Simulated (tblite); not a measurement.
# C6H11NSi2: the cost of one run

Computed with tblite 0.8.0 and PySCF 2.14.0, with density-fitted response routines of our own, on a single molecule, in the gas phase or a continuum. Atoms count from 0, in the outputs and in this text.

## (1) The molecule as given

20 atoms, charge 0, multiplicity 1; geometry from: force field or distance geometry start.

Bonds of the start (Å): C0–C1 1.21, C1–C2 1.47, C2–C3 1.48, C3–C4 1.20, C4–Si5 1.88, Si5–Si6 2.32, Si5–N7 1.71, N7–C8 1.45, C0–H9 1.05, C2–H10 1.10, C2–H11 1.09, Si5–H12 1.49, Si6–H13 1.49, Si6–H14 1.49, Si6–H15 1.47, N7–H16 1.02, C8–H17 1.10, C8–H18 1.10, C8–H19 1.09.

## (2) Optimising the geometry with GFN2-xTB

Job settings and geometry (Å):

```
{"job": {"kind": "relax", "xc": "GFN2-xTB", "basis": "xTB"}, "charge": 0, "multiplicity": 1}
C      4.247100     1.292600    -0.206200
C      3.351700     1.397600     0.594800
C      2.288200     1.511000     1.601500
C      1.098000     0.707700     1.262100
C      0.133700     0.033400     1.007300
Si    -1.371300    -0.991000     0.552500
Si    -0.753400    -2.744100    -0.840400
N     -2.543600     0.069500    -0.092700
C     -2.379400     0.841700    -1.314200
H      5.014200     1.204400    -0.921600
H      1.977700     2.564400     1.679600
H      2.656100     1.216400     2.584500
H     -1.976900    -1.520300     1.810000
H      0.277900    -3.610100    -0.191200
H     -1.930700    -3.598000    -1.159100
H     -0.196600    -2.237400    -2.108600
H     -2.834500     0.698700     0.653000
H     -3.309500     1.388400    -1.525200
H     -1.575300     1.579600    -1.214300
H     -2.178400     0.206300    -2.174700
```

Launch:

```
> OMP_NUM_THREADS=1 python probes_run.py task.json out
```

The driver reads the jobs from task.json and runs them one after another.

Q: Estimate the wall time and peak memory of this first job on 1 thread of Arm Neoverse N1, shared host.

About 1.9 s, with a peak of 0.18 GiB.
